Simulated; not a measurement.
# NaY: one candidate of a structure search, part 2 of 2

The task: take a trial cell of NaY to zero force and stress.

DFT PBE, scalar-relativistic, plane waves, PAW.

### 4 Full relaxation

The end of the coarse run is made exact in the group found at a tolerance of 0.06 Å and reduced to its primitive cell.

input.yaml

```yaml
crystal:
  lattice:
    - [0.0, 3.2096450646, 3.2096450646]
    - [3.2096450646, 0.0, 3.2096450646]
    - [3.2096450646, 3.2096450646, 0.0]
  atoms:
    - { symbol: Na, position: [0.5, 0.5, 0.5] }
    - { symbol: "Y", position: [0.0, 0.0, 0.0] }
basis:
  ecutwfc: 420
kpoints:
  mp_grid: { grid: [16, 16, 16] }
hamiltonian:
  xc: pbe
scf:
  occupations: { method: gaussian, width: 0.1 }
output:
  forces: true
  stress: true
  eigenvalues: true
relax:
  adjacent_minimum: "off"
  f_tol: 0.01
  max_steps: 80
  cell: { stress_tol: 0.05 }
```

Command:

```sh
$ dft run input.yaml --threads 1 --pin off --max-ram 2048MiB --backend cpu --events-out ev --progress --plain --runs-dir out
```

The program printed, cut to the lines that bear on the results:

```text
Warning: RAYON_NUM_THREADS=1 ignored (pool sized by the plan → 1); use --threads N
[...]
Pseudopotentials: kind: paw
Pseudopotential: Na, paw, valence charge 9, recommended cutoff 420 eV (normal), Na.paw
Pseudopotential: Y, paw, valence charge 11, recommended cutoff 420 eV (normal), Y.paw
Functional definition: PBE
[...]
Crystal: 2 atoms, lattice volume = 66.130 Å³
Basis set: ecut = 420 eV, 1291 PW (Γ), exchange–correlation on 64×64×64 points (8 copies of the dense FFT grid, shifted against one another)
Bands: 14, of which v1, the nominal top of the filled ones, is band 10 counted from 1 (9 counted from 0)
Symmetry: 48 space group operations
Space group: Fm-3m (ITA 225), of the structure as read, at distance tolerance 4.0e-5 Å
k-points: 145 of 4096
[...]
SCF iter   1: F=—  HF=-5333.597186 eV  |F-HF|=—  |Δ(HF+E_count)|=         —  Δρ=2.37e-3  dr2=4.85e-3  ethr=1.77e-3  ⟨swp⟩=5.3  Hψ=9262  notcnv=0
[...]
        0.039388       0.000000       0.000000
        0.000000       0.039388       0.000000
        0.000000       0.000000       0.039388
  P = ⅓ Tr σ = 0.0394 GPa (0.394 kbar)
--- Band table (eV; the first three rows and the last of 145) ---
  k-point 0: bands = ["-46.5705", "-38.2167", "-18.5317", "-18.5317", "-18.5317", "-18.1064", "-18.1064", "-18.1064", "1.6002", "6.5192", "6.5192", "6.5192", "7.1611", "7.1611"]
[...]
--- Relaxed structure (2 steps of the walk, 2 accepted, 1 SCFs on fresh bases) ---
  F+E_penalty+E_count = -5333.59729193 eV   max|allowed force component| = 7.862e-29 eV/Å   (the final SCF, on the basis selected at the relaxed cell)
  cell:  # Å, volume = 66.3430 Å³
    - [3.210559877860167e-35, 3.2130818586847494, 3.2130818586847494]
    - [3.2130818586847494, -1.2738430082238976e-35, 3.2130818586847494]
    - [3.2130818586847494, 3.2130818586847494, -5.706341179707116e-35]
  atoms:
    - { symbol: Na, position: [0.49999999999999994, 0.49999999999999994, 0.49999999999999994] }
    - { symbol: Y, position: [-1.0000742063501098e-35, 1.3751020337314011e-35, 6.250463789688186e-36] }
```

It took 17 s on 1 thread of Arm Neoverse V2, shared host; peak memory 0.42 GiB.

Step by step:

```csv
step,energy from step 1 (eV/cell),largest force component (eV/Å),pressure (GPa),volume (Å³)
1,0.0000,0.0000,0.11,66.13
2,-0.0001,0.0000,0.04,66.34
3,-0.0001,0.0000,0.04,66.34
```

Step 1 is the start. Step 3 repeats the geometry before it on a plane-wave basis chosen anew for that cell, so its energy need not be comparable with the rows above.

Lengths and angles in the start's conventional setting:

|  | before | after | change |
| --- | --- | --- | --- |
| a (Å) | 6.419 | 6.426 | +0.1 % |
| b (Å) | 6.419 | 6.426 | +0.1 % |
| c (Å) | 6.419 | 6.426 | +0.1 % |
| volume (Å³/atom) | 33.07 | 33.17 | +0.3 % |
| shortest distance (Å) | 3.210 | 3.213 | +0.1 % |
| space group (0.01 Å) | Fm-3m | Fm-3m | same |

Forces and stress were held to the start's 48 operations: a distortion of lower symmetry was not tested.

### 5 Changing settings: xc revpbe, occupations.method tetrahedron_uncorrected, dr2_threshold 1.0e-11, width left out

input.yaml

```yaml
crystal:
  lattice:
    - [0.0, 3.2130818587, 3.2130818587]
    - [3.2130818587, 0.0, 3.2130818587]
    - [3.2130818587, 3.2130818587, 0.0]
  atoms:
    - { symbol: Na, position: [0.5, 0.5, 0.5] }
    - { symbol: "Y", position: [0.0, 0.0, 0.0] }
basis:
  ecutwfc: 420
kpoints:
  mp_grid: { grid: [16, 16, 16] }
hamiltonian:
  xc: revpbe
scf:
  occupations: { method: tetrahedron_uncorrected }
  convergence: { dr2_threshold: 1.0e-11 }
output:
  forces: true
  eigenvalues: true
  stress: true
```

Command:

```sh
$ dft run input.yaml --threads 1 --pin off --max-ram 2048MiB --backend cpu --events-out ev --progress --plain --runs-dir out
```

The program printed, cut to the lines that bear on the results:

```text
Warning: RAYON_NUM_THREADS=1 ignored (pool sized by the plan → 1); use --threads N
[...]
[... 3 set-up lines as earlier in the session ...]
Functional definition: revPBE
[...]
Crystal: 2 atoms, lattice volume = 66.343 Å³
Basis set: ecut = 420 eV, 1291 PW (Γ), exchange–correlation on 64×64×64 points (8 copies of the dense FFT grid, shifted against one another)
Bands: 14, of which v1, the nominal top of the filled ones, is band 10 counted from 1 (9 counted from 0)
[... 2 set-up lines as earlier in the session ...]
k-points: 145 of 4096
[...]
SCF iter   1: F=—  HF=-5340.358929 eV  |F-HF|=—  |Δ(HF+E_count)|=         —  Δρ=3.38e-3  dr2=7.91e-3  ethr=1.77e-3  ⟨swp⟩=5.7  Hψ=9675  notcnv=0
[...]
SCF iter   9: F=-5340.360169 eV  HF=-5340.360169 eV  |F-HF|=3.64e-12  |Δ(HF+E_count)|=  6.91e-11  Δρ=1.25e-7  dr2=8.42e-12  ethr=1.00e-12  ⟨swp⟩=4.3  Hψ=9954  notcnv=0
[...]
SCF converged after 9 iterations
Free energy (F): -5340.360169 eV
[...]
E sigma→0 (E₀):  -5340.360169 eV
Entropy (-TS):   -0.000000 eV (-0.000 meV/atom)
Fermi energy:    5.727617 eV
[...]
--- Forces (eV/Å), atoms counted from 1 ---
  atom   1  Na     0.00000000    -0.00000000     0.00000000
  atom   2  Y     -0.00000000     0.00000000     0.00000000
[...]
--- Stress (GPa, compression-positive) ---
        0.811455       0.000000       0.000000
       -0.000000       0.811455       0.000000
       -0.000000      -0.000000       0.811455
  P = ⅓ Tr σ = 0.8115 GPa (8.115 kbar)
--- Band table (eV; the first three rows and the last of 145) ---
  k-point 0: bands = ["-46.6078", "-38.1864", "-18.4454", "-18.4454", "-18.4454", "-18.0718", "-18.0718", "-18.0718", "1.7015", "6.6047", "6.6047", "6.6047", "7.2653", "7.2653"]
[...]
```

Run time: 6.5 s. Hardware: 1 thread of Arm Neoverse V2, shared host; peak memory 0.39 GiB.

| run | ending | energy change | pressure (GPa) | gap (eV) | force (eV/Å) | cycles | time |
| --- | --- | --- | --- | --- | --- | --- | --- |
| step 4 | converged | - | 0.0 | 0.00 | 0.00 | - | 17 s |
| variant | converged | not comparable | 0.8 | 0.00 | 0.00 | 9 | 6.5 s |

After a change of functional the difference of the totals has no physical meaning; the pressure goes from 0.0 to 0.8 GPa. The smearing changed too.

### 6 Results

The summary covers parts 1 to 2. Changes of volume or cell count from the first structure of part 1.

| quantity | value |
| --- | --- |
| symmetry at the end (tolerance 0.05 Å) | space group Fm-3m (No. 225) |
| conventional cell | a = 6.426 Å, b = 6.426 Å, c = 6.426 Å, α = 90.00°, β = 90.00°, γ = 90.00° |
| volume | 33.17 Å³/atom |
| energy over the elements | +0.75 eV/atom |
| gap on the mesh | none (metal) |

The space group Fm-3m (No. 225) is kept, and the volume per atom grows by 25.7 % from the first guess. With a positive formation energy it can't be a ground state. No finished test with a distortion of lower symmetry is shown, so the end may be a saddle point.
